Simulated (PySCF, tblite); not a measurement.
**C₆H₁₂BN: geometry, infrared bands and NMR shifts**

Aim: predict the infrared bands and NMR shifts of C₆H₁₂BN (`CC1=CBN(C)CC1`).

Programs: tblite 0.8.0 and PySCF 2.14.0, with density-fitted response routines of our own. Each step states its level of theory. These are calculated values for one molecule in the gas phase, unless marked as measured. Atoms are numbered from 0 throughout.

### Step 1. Starting geometry

20 atoms, charge 0, multiplicity 1; geometry from: force field or distance geometry start.

Bonds of the start (Å): C0–C1 1.52, C1–C2 1.32, C2–B3 1.57, B3–N4 1.52, N4–C5 1.44, N4–C6 1.42, C6–C7 1.48, C7–C1 1.46, C0–H8 1.11, C0–H9 1.08, C0–H10 1.11, C2–H11 1.08, B3–H12 1.16, C5–H13 1.11, C5–H14 1.14, C5–H15 1.11, C6–H16 1.13, C6–H17 1.12, C7–H18 1.12, C7–H19 1.12.

### Step 2. Geometry optimisation with GFN2-xTB

Job settings and geometry (Å):

```
{"job": {"kind": "relax", "xc": "GFN2-xTB", "basis": "xTB"}, "charge": 0, "multiplicity": 1}
C      2.587100     0.484300     0.198400
C      1.147800     0.221400    -0.200000
C      0.454500     1.281000    -0.586600
B     -1.038700     1.013900    -1.004300
N     -1.697900    -0.186400    -0.351600
C     -2.162700     0.215500     0.948500
C     -0.840800    -1.313900    -0.389200
C      0.605200    -1.136400    -0.122100
H      3.199900    -0.311000    -0.269500
H      2.860400     1.508300    -0.033500
H      2.670800     0.327500     1.297800
H      0.885400     2.275200    -0.623300
H     -1.635500     1.746200    -1.669800
H     -3.018500     0.897900     0.788700
H     -1.394500     0.847400     1.497000
H     -2.496800    -0.627600     1.581300
H     -1.234000    -2.086300     0.342600
H     -0.979300    -1.817500    -1.379300
H      0.923200    -1.589600     0.857200
H      1.159000    -1.739200    -0.885300
```

Launch:

```console
$ OMP_NUM_THREADS=1 python probes_run.py task.json out
```

The driver reads the jobs from task.json and runs them one after another.

What it wrote:

```text
step      E/eV     max force
  0    -628.13362    2.838
  1    -628.44489    0.795
  2    -628.48888    0.525
  3    -628.53533    0.481
  4    -628.56456    0.529
  5    -628.58953    0.376
  6    -628.60863    0.323
  7    -628.62974    0.373
  8    -628.65162    0.430
  9    -628.67488    0.387
 10    -628.69891    0.399
 11    -628.72454    0.372
 12    -628.75405    0.414
 13    -628.79233    0.486
 14    -628.83762    0.536
 15    -628.88535    0.538
 16    -628.93614    0.563
 17    -628.98303    0.412
 18    -629.01492    0.374
 19    -629.03555    0.296
 20    -629.05181    0.370
 21    -629.07070    0.343
 22    -629.09147    0.349
 23    -629.10947    0.280
 24    -629.11817    0.276
 25    -629.13219    0.251
 26    -629.14629    0.281
 27    -629.16250    0.315
 28    -629.17752    0.326
 29    -629.19371    0.332
 30    -629.21088    0.333
 31    -629.22712    0.310
 32    -629.23843    0.279
 33    -629.25088    0.344
 34    -629.26460    0.327
 35    -629.29503    0.374
 36    -629.31226    0.319
 37    -629.32833    0.310
 38    -629.34019    0.394
 39    -629.35756    0.442
 40    -629.37997    0.409
 41    -629.40549    0.391
 42    -629.42611    0.474
 43    -629.44664    0.482
 44    -629.47123    0.374
 45    -629.51358    0.301
 46    -629.53548    0.303
 47    -629.55690    0.349
 48    -629.57225    0.332
 49    -629.58975    0.307
 50    -629.60442    0.292
 51    -629.61439    0.278
 52    -629.62530    0.192
 53    -629.63568    0.193
 54    -629.64341    0.192
 55    -629.64837    0.184
 56    -629.65634    0.219
 57    -629.66591    0.261
 58    -629.67628    0.238
 59    -629.68489    0.224
 60    -629.69033    0.236
 61    -629.69628    0.161
 62    -629.70087    0.115
 63    -629.70369    0.097
 64    -629.70485    0.077
 65    -629.70638    0.080
 66    -629.70770    0.066
 67    -629.70861    0.067
 68    -629.70932    0.067
 69    -629.71014    0.057
 70    -629.71113    0.070
 71    -629.71204    0.066
 72    -629.71271    0.065
 73    -629.71329    0.064
 74    -629.71395    0.068
 75    -629.71470    0.067
 76    -629.71540    0.062
 77    -629.71598    0.068
 78    -629.71652    0.065
 79    -629.71716    0.056
 80    -629.71789    0.056
 81    -629.71859    0.056
 82    -629.71922    0.055
 83    -629.71981    0.064
 84    -629.72043    0.064
 85    -629.72103    0.047
 86    -629.72151    0.037
 87    -629.72176    0.042
 88    -629.72216    0.049
 89    -629.72251    0.052
 90    -629.72284    0.039
 91    -629.72310    0.038
 92    -629.72340    0.035
 93    -629.72375    0.037
 94    -629.72412    0.042
 95    -629.72445    0.038
 96    -629.72474    0.038
 97    -629.72504    0.041
 98    -629.72534    0.033
 99    -629.72558    0.025
100    -629.72576    0.026
101    -629.72589    0.030
102    -629.72603    0.030
103    -629.72619    0.027
104    -629.72634    0.022
105    -629.72645    0.017
106    -629.72652    0.013
107    -629.72655    0.011
108    -629.72657    0.010
109    -629.72659    0.011
110    -629.72662    0.011
111    -629.72666    0.012
112    -629.72670    0.014
113    -629.72676    0.015
114    -629.72683    0.019
115    -629.72691    0.024
116    -629.72703    0.027
117    -629.72717    0.027
118    -629.72732    0.022
119    -629.72745    0.019
120    -629.72753    0.017
121    -629.72760    0.017
122    -629.72765    0.015
123    -629.72769    0.012
124    -629.72773    0.011
125    -629.72776    0.011
126    -629.72778    0.010
```

Step by step: (not every step is listed)

| step | energy from step 0 (eV) | largest force (eV/Å) |
| --- | --- | --- |
| 0 | 0.0000 | 2.8382 |
| 1 | -0.3113 | 0.7951 |
| 2 | -0.3553 | 0.5253 |
| 3 | -0.4017 | 0.4806 |
| 4 | -0.4309 | 0.5286 |
| 5 | -0.4559 | 0.3756 |
| 6 | -0.4750 | 0.3235 |
| 7 | -0.4961 | 0.3730 |
| 8 | -0.5180 | 0.4304 |
| 19 | -0.9019 | 0.2959 |
| 30 | -1.0773 | 0.3328 |
| 41 | -1.2719 | 0.3906 |
| 52 | -1.4917 | 0.1922 |
| 63 | -1.5701 | 0.0969 |
| 74 | -1.5803 | 0.0679 |
| 85 | -1.5874 | 0.0470 |
| 96 | -1.5911 | 0.0380 |
| 107 | -1.5929 | 0.0108 |
| 118 | -1.5937 | 0.0220 |
| 121 | -1.5940 | 0.0169 |
| 122 | -1.5940 | 0.0148 |
| 123 | -1.5941 | 0.0122 |
| 124 | -1.5941 | 0.0115 |
| 125 | -1.5941 | 0.0107 |
| 126 | -1.5942 | 0.0101 |

Distances of close pairs at the start and the end, largest changes first:

| bond | before (Å) | after (Å) | change (Å) |
| --- | --- | --- | --- |
| B3–N4 | 1.517 | 1.386 | -0.131 |
| C6–C7 | 1.481 | 1.527 | +0.046 |
| C1–C7 | 1.464 | 1.508 | +0.044 |
| C5–H14 | 1.136 | 1.096 | -0.040 |
| C6–H16 | 1.134 | 1.096 | -0.038 |
| N4–C6 | 1.417 | 1.454 | +0.037 |
| C7–H18 | 1.125 | 1.096 | -0.029 |
| C7–H19 | 1.119 | 1.092 | -0.027 |

The final coordinates are the input of the step that follows.

### Step 3. Infrared spectrum with GFN2-xTB

Job settings and geometry (Å):

```
{"job": {"kind": "ir", "xc": "GFN2-xTB", "basis": "xTB"}, "charge": 0, "multiplicity": 1}
C      2.866149     0.263300    -0.527394
C      1.394591     0.323489    -0.256327
C      0.600802     1.346528    -0.573434
B     -0.904553     1.324979    -0.189118
N     -1.442124     0.096299     0.160684
C     -2.829196    -0.147369     0.466253
C     -0.638705    -1.113576     0.102413
C      0.815625    -0.853620     0.488356
H      3.095785    -0.574737    -1.186859
H      3.215307     1.180000    -0.996301
H      3.416394     0.111948     0.402161
H      1.039773     2.198232    -1.079551
H     -1.582158     2.282442    -0.176915
H     -3.374439     0.793174     0.461719
H     -2.936362    -0.610939     1.453153
H     -3.278640    -0.818989    -0.274051
H     -1.061298    -1.862881     0.781551
H     -0.678023    -1.527683    -0.917332
H      0.874129    -0.645440     1.562880
H      1.401796    -1.754479     0.295076
```

What it wrote:

```text
mode    cm-1     km/mol
  1      83.2      0.94
  2     141.8      0.20
  3     153.9      0.27
  4     179.5      0.19
  5     276.2      0.74
  6     301.2      0.66
  7     337.1      2.99
  8     383.5      1.64
  9     400.2      0.50
 10     440.5      0.34
 11     508.9      0.89
 12     661.5      4.83
 13     741.2     50.44
 14     794.4     13.45
 15     808.3      6.32
 16     864.5     23.99
 17     925.8      3.53
 18     959.9      2.13
 19    1002.7      4.46
 20    1024.9      9.58
 21    1036.6      1.19
 22    1061.6      6.17
 23    1088.6      1.63
 24    1109.8      1.37
 25    1138.6     31.96
 26    1155.7      3.52
 27    1181.8     18.79
 28    1226.1     36.09
 29    1240.1     11.84
 30    1298.8     14.87
 31    1336.9     10.68
 32    1355.1     12.06
 33    1399.2      3.50
 34    1411.1     20.01
 35    1455.9     85.61
 36    1466.5     16.37
 37    1479.8     12.54
 38    1482.6      6.31
 39    1485.7      5.17
 40    1488.1      5.88
 41    1508.7     42.58
 42    1687.6     78.18
 43    2606.4    221.25
 44    2851.5     57.96
 45    2911.5     48.84
 46    2921.0     48.88
 47    2924.3     41.92
 48    2939.6     99.22
 49    2976.2     38.09
 50    2984.2     37.23
 51    2999.8     49.81
 52    3037.0     21.92
 53    3041.1     26.00
 54    3043.0    103.10
```

The strongest bands and the atoms that carry them (share of the mass-weighted mode):

| cm⁻¹ | km/mol | atoms |
| --- | --- | --- |
| 741 | 50.4 | H12 57 %, B3 26 % |
| 1456 | 85.6 | N4 23 %, B3 17 %, H16 11 % |
| 1688 | 78.2 | C1 55 %, C2 39 % |
| 2606 | 221.2 | H12 92 % |
| 2852 | 58.0 | H17 89 % |
| 2940 | 99.2 | H14 51 %, H15 41 % |
| 3000 | 49.8 | H10 55 %, H8 39 % |
| 3043 | 103.1 | H9 63 %, H11 27 % |

### Step 4. NMR shieldings: PBE0/pcSseg-1

Same as in step 3 but for these lines:

```diff
@@ -1,2 +1,2 @@
-{"job": {"kind": "ir", "xc": "GFN2-xTB", "basis": "xTB"}, "charge": 0, "multiplicity": 1}
+{"job": {"kind": "nmr", "xc": "PBE0", "basis": "pcSseg-1"}, "charge": 0, "multiplicity": 1}
 C      2.866149     0.263300    -0.527394
```

With the program's defaults for keys left out, this is: GIAO PBE0/pcSseg-1 NMR shielding, non-relativistic, gas phase.

What it wrote:

```text
coarse grid: 16104 points
cycle   1  E = -314.9598836918  dE =  9.984e-01  |g| = 4.565e-01  |ddm| = 3.892e+00
cycle   2  E = -314.9489716395  dE =  1.091e-02  |g| = 5.090e-01  |ddm| = 1.056e+00
cycle   3  E = -315.0185750568  dE = -6.960e-02  |g| = 9.393e-02  |ddm| = 6.423e-01
cycle   4  E = -315.0203786136  dE = -1.804e-03  |g| = 4.033e-02  |ddm| = 1.098e-01
cycle   5  E = -315.0207791281  dE = -4.005e-04  |g| = 7.810e-03  |ddm| = 4.386e-02
cycle   6  E = -315.0207933180  dE = -1.419e-05  |g| = 2.383e-03  |ddm| = 9.743e-03
cycle   7  E = -315.0207946143  dE = -1.296e-06  |g| = 3.244e-04  |ddm| = 1.829e-03
final grid: 153912 points
cycle   8  E = -315.0655092474  dE = -5.181e-05  |g| = 8.218e-03  |ddm| = 4.008e-02
cycle   9  E = -315.0655058115  dE =  3.436e-06  |g| = 9.088e-03  |ddm| = 1.720e-02
cycle  10  E = -315.0655273575  dE = -2.155e-05  |g| = 1.144e-03  |ddm| = 9.270e-03
cycle  11  E = -315.0655276483  dE = -2.908e-07  |g| = 2.861e-04  |ddm| = 1.106e-03
cycle  12  E = -315.0655276657  dE = -1.741e-08  |g| = 8.777e-05  |ddm| = 2.830e-04
cycle  13  E = -315.0655276673  dE = -1.660e-09  |g| = 2.714e-05  |ddm| = 9.558e-05
cycle  14  E = -315.0655276675  dE = -1.618e-10  |g| = 1.025e-05  |ddm| = 3.071e-05
converged SCF energy = -315.0655276675

GIAO shielding tensors (ppm)
atom      isotropic    diamagn.    paramagn.     s11        s22        s33       span
  0 C      157.529     245.337     -87.808    136.591    149.562    186.435     49.844
  1 C       28.216     263.255    -235.038    -92.094     16.445    160.298    252.392
  2 C       53.939     256.020    -202.081    -59.027     58.953    161.891    220.918
  3 B       69.318     197.342    -128.024     37.383     56.629    113.942     76.559
  4 N      141.811     326.454    -184.643     38.130    170.386    216.916    178.786
  5 C      140.337     241.750    -101.413    110.212    127.189    183.610     73.398
  6 C      135.379     247.297    -111.918    116.970    126.917    162.250     45.280
  7 C      149.953     250.491    -100.538    141.848    146.210    161.801     19.953
  8 H       29.698      28.697       1.001     25.855     28.290     34.948      9.092
  9 H       29.770      29.131       0.639     25.800     28.427     35.083      9.283
 10 H       29.735      28.222       1.514     26.145     28.205     34.855      8.710
 11 H       25.569      33.493      -7.924     22.996     24.997     28.715      5.719
 12 H       26.970      32.472      -5.502     25.673     26.423     28.812      3.139
 13 H       28.317      27.966       0.352     24.359     26.896     33.698      9.339
 14 H       28.735      28.093       0.643     24.301     26.962     34.942     10.641
 15 H       28.711      27.494       1.218     24.895     26.244     34.995     10.100
 16 H       29.036      32.229      -3.193     24.376     29.635     33.097      8.721
 17 H       28.314      32.040      -3.726     23.787     27.661     33.494      9.707
 18 H       29.199      32.295      -3.096     25.506     28.209     33.881      8.375
 19 H       29.939      32.927      -2.988     25.426     29.838     34.553      9.127
```

Run time: 46 s. Hardware: 1 thread of Arm Neoverse V1, shared host; peak memory 0.87 GiB.

Shifts follow as δ = σ(reference) − σ, with reference shieldings (ppm) from runs at the same level and on the same kind of geometry: ¹H TMS 31.72, ¹³C TMS 186.9, ¹⁵N NH3 267.7, ¹¹B BF3·OEt2 100.1. The references are single molecules in the gas phase, so shifts against H2O, NH3, PH3, H3PO4 or CFCl3 are not on the usual liquid scales and can be off by tens of ppm. Atoms listed in one row are averaged.

| atoms | environment | σ (ppm) | δ (ppm) | δ scaled to CDCl3 |
| --- | --- | --- | --- | --- |
| C1 | fully substituted alkene carbon | 28.2 | 158.7 | 153.0 |
| C2 | alkene CH | 53.9 | 133.0 | 127.9 |
| C6 | sp3 CH2 bonded to N | 135.4 | 51.5 | 48.4 |
| C5 | methyl carbon bonded to N | 140.3 | 46.6 | 43.6 |
| C7 | allylic sp3 CH2 | 150.0 | 37.0 | 34.2 |
| C0 | allylic methyl carbon | 157.5 | 29.4 | 26.8 |
| H11 | hydrogen on an alkene CH | 25.57 | 6.15 | 5.90 |
| H12 | hydrogen on a boron bonded to C, N, in a 6-membered ring | 26.97 | 4.75 | – |
| H13, H14, H15 | hydrogen on a methyl carbon bonded to N | 28.59 | 3.13 | 3.06 |
| H16, H17 | hydrogen on an sp3 CH2 bonded to N | 28.68 | 3.04 | 2.97 |
| H18, H19 | hydrogen on an allylic sp3 CH2 | 29.57 | 2.15 | 2.13 |
| H8, H9, H10 | hydrogen on an allylic methyl carbon | 29.73 | 1.98 | 1.97 |
| B3 | boron bonded to C, N, H, in a 6-membered ring | 69.3 | 30.7 | – |
| N4 | nitrogen bonded to 2 C, B, in a 6-membered ring | 141.8 | 125.9 | – |

The scaled column applies a straight-line fit of computed shieldings to shifts measured in CDCl3 (root-mean-square error 0.16 ppm for H, 1.9 ppm for C).

The run also stored atomic charges by several schemes (e):

| atoms | Mulliken | IAO | Hirshfeld | ESP fit |
| --- | --- | --- | --- | --- |
| C0 | -0.14 | -0.43 | -0.12 | -0.58 |
| C1 | -0.41 | 0.06 | 0.03 | 0.37 |
| C2 | -0.23 | -0.31 | -0.14 | -0.57 |
| B3 | 0.40 | 0.06 | 0.09 | 0.21 |
| N4 | -0.64 | -0.21 | -0.10 | 0.01 |
| C5 | -0.05 | -0.30 | -0.06 | -0.46 |
| C6 | 0.02 | -0.14 | -0.02 | -0.05 |
| C7 | -0.16 | -0.27 | -0.07 | -0.23 |

Mayer bond orders: C0–C1 1.07, C1–C2 1.87, C2–B3 0.97, B3–N4 1.29, N4–C5 0.96, N4–C6 0.92, C6–C7 1.07, C7–C1 1.02.

Ring of atoms C1, C2, B3, N4, C6, C7: NICS(0) 0.2, NICS(1) -1.8, NICS(1)zz 2.1 ppm (means of both faces).

The fields below are evaluated on a grid from the run's orbitals.

Frontier orbitals at PBE0/pcSseg-1, with the share of their density that lies nearest to each atom:

| orbital | energy (eV) | lies on |
| --- | --- | --- |
| HOMO | -6.42 | N4 30 %; C1, C2 about 20 % each |
| LUMO | -0.41 | C1 26 %; B3 23 %; C2 14 % |

ELF in a plane through or near 13 of the atoms.

Values, 10 rows by 14 columns:
```
0.00 0.00 0.00 0.00 0.00 0.00 0.00 0.00 0.00 0.00 0.00 0.00 0.00 0.00
0.00 0.00 0.00 0.00 0.00 0.00 0.00 0.00 0.17 0.09 0.00 0.00 0.00 0.00
0.00 0.00 0.00 0.00 0.40 0.99 0.50 0.15 1.00 1.00 0.07 0.00 0.00 0.00
0.00 0.00 0.74 0.96 0.03 0.89 0.39 0.70 0.55 0.60 0.22 0.96 0.04 0.00
0.00 0.01 0.78 0.99 0.51 0.70 0.62 0.48 0.90 0.49 0.88 0.96 0.12 0.00
0.00 0.01 0.13 0.55 0.71 0.39 0.74 0.26 0.82 0.76 0.27 0.30 0.01 0.00
0.00 0.00 0.04 0.14 0.02 0.82 0.43 0.80 0.89 0.41 0.16 0.10 0.00 0.00
0.00 0.00 0.00 0.00 0.11 1.00 0.89 0.05 0.99 0.97 0.01 0.00 0.00 0.00
0.00 0.00 0.00 0.00 0.00 0.09 0.03 0.00 0.05 0.02 0.00 0.00 0.00 0.00
0.00 0.00 0.00 0.00 0.00 0.00 0.00 0.00 0.00 0.00 0.00 0.00 0.00 0.00
```
The map spans 12.0 Å across and 10.0 Å up, centred on the molecule. Atoms in the plane (x, y in Å): C0 (-2.9, 0.1), C1 (-1.4, 0.2), C2 (-0.8, 1.4), B3 (0.8, 1.4), N4 (1.4, 0.2), C5 (2.9, 0.1), C7 (-0.7, -1.0), H9 (-3.4, 1.0), H11 (-1.4, 2.3), H12 (1.4, 2.4), H13 (3.3, 1.0), H16 (1.3, -1.9), H19 (-1.2, -1.9).

On the surface of density 0.002 e/bohr³ the electrostatic potential runs from -0.83 V near C2 to 0.72 V near H16.

### Step 5. What came out

```
                                                              quantity                                     value
                             strongest single infrared mode (GFN2-xTB)                     2606 cm⁻¹, 221 km/mol
                                          zero-point energy (GFN2-xTB)                            107.7 kcal/mol
                                ¹³C shifts against TMS (PBE0/pcSseg-1)  158.7, 133.0, 51.5, 46.6, 37.0, 29.4 ppm
¹H shifts against TMS (PBE0/pcSseg-1, means over atoms taken as alike)    6.15, 4.75, 3.13, 3.04, 2.15, 1.98 ppm
                           ¹¹B shifts against BF3·OEt2 (PBE0/pcSseg-1)                                  30.7 ppm
                                ¹⁵N shifts against NH3 (PBE0/pcSseg-1)                                 125.9 ppm
                                 surface potential, least and greatest                        -0.83 V and 0.72 V
```

What this shows: The optimisation took 126 steps and gained 1.594 eV; among the close pairs (by a distance rule), B3–N4 changed most, from 1.517 to 1.386 Å. No mode is imaginary among the 54: a minimum at this level. The strongest single mode, at 2606 cm⁻¹, moves mainly H12. GFN2-xTB is a fitted tight-binding method: band positions and strengths are rough. Its intensities can rank the bands wrongly. The most deshielded hydrogen is H11 (hydrogen on an alkene CH), at 6.15 ppm: attached to an sp2 carbon and in the plane of the double bond. At PBE0/pcSseg-1: The widest tensor belongs to C1: span 252 ppm, with a paramagnetic part of -235 ppm. At PBE0/pcSseg-1, counted by nearest atom on the grid, the HOMO lies on N4 30 %; C1, C2 about 20 % each, the LUMO on C1 26 %; B3 23 %.
